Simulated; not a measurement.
# HgSe: the cost of one run

Computed with an electronic-structure code (DFT r²SCAN, with the methods named in each step, unless a step's input says otherwise).

**1. The starting structure**

It takes space group F-43m (No. 216, cubic). Conventional cell: a = 6.193 Å, b = 6.193 Å, c = 6.193 Å, α = 90.00°, β = 90.00°, γ = 90.00°. Hg (site symmetry -43m) is surrounded by 4 Se at 2.68 Å. Around Se (site symmetry -43m) lie 4 Hg at 2.68 Å.

As a file:

```xyz
2
Lattice="0.0000 3.0963 3.0963 3.0963 0.0000 3.0963 3.0963 3.0963 0.0000" Properties=species:S:1:pos:R:3 pbc="T T T"
Hg    0.0000    0.0000    0.0000
Se    1.5482    1.5482    1.5482
```

Whether this phase is the stable one at these pressures isn't tested.

Atoms are numbered in the order of the input: Hg1, Se2.

**2. The reference volume, LAPW**

input.yaml reads:

```yaml
crystal:
  lattice:
    - [0.0, 3.0963260113, 3.0963260113]
    - [3.0963260113, 0.0, 3.0963260113]
    - [3.0963260113, 3.0963260113, 0.0]
  atoms:
    - { symbol: Hg, position: [0.0, 0.0, 0.0] }
    - { symbol: Se, position: [0.25, 0.25, 0.25] }
kpoints:
  mp_grid: { grid: [10, 10, 10] }
  band_path:
    path:
      - [0.0, 0.0, 0.0]
      - [-0.5, -0.5, 0.0]
      - [-0.375, -0.375, 0.25]
      - [-0.375, 0.0, 0.375]
      - [0.0, 0.0, 0.0]
      - [0.0, 0.0, 0.5]
      - [-0.5, -0.25, 0.25]
      - [-0.5, -0.5, 0.0]
    npoints: 14
scf:
  occupations: { method: fermi_dirac, width: 0.05 }
hamiltonian:
  xc: r2scan
  pseudopotentials: { kind: all_electron, lapw: { basis_error: 0.001 } }
output:
  forces: true
  stress: true
  eigenvalues: true
  populations: true
```

On the command line:

```
$ dft run input.yaml --threads 1 --pin off --max-ram 2048MiB --backend cpu --events-out ev --progress --plain --runs-dir out
```

**Question.** How long does this run take on 1 thread of Arm Neoverse V1, shared host, and how much memory does it need?

About 62 s, with a peak of 0.43 GiB.
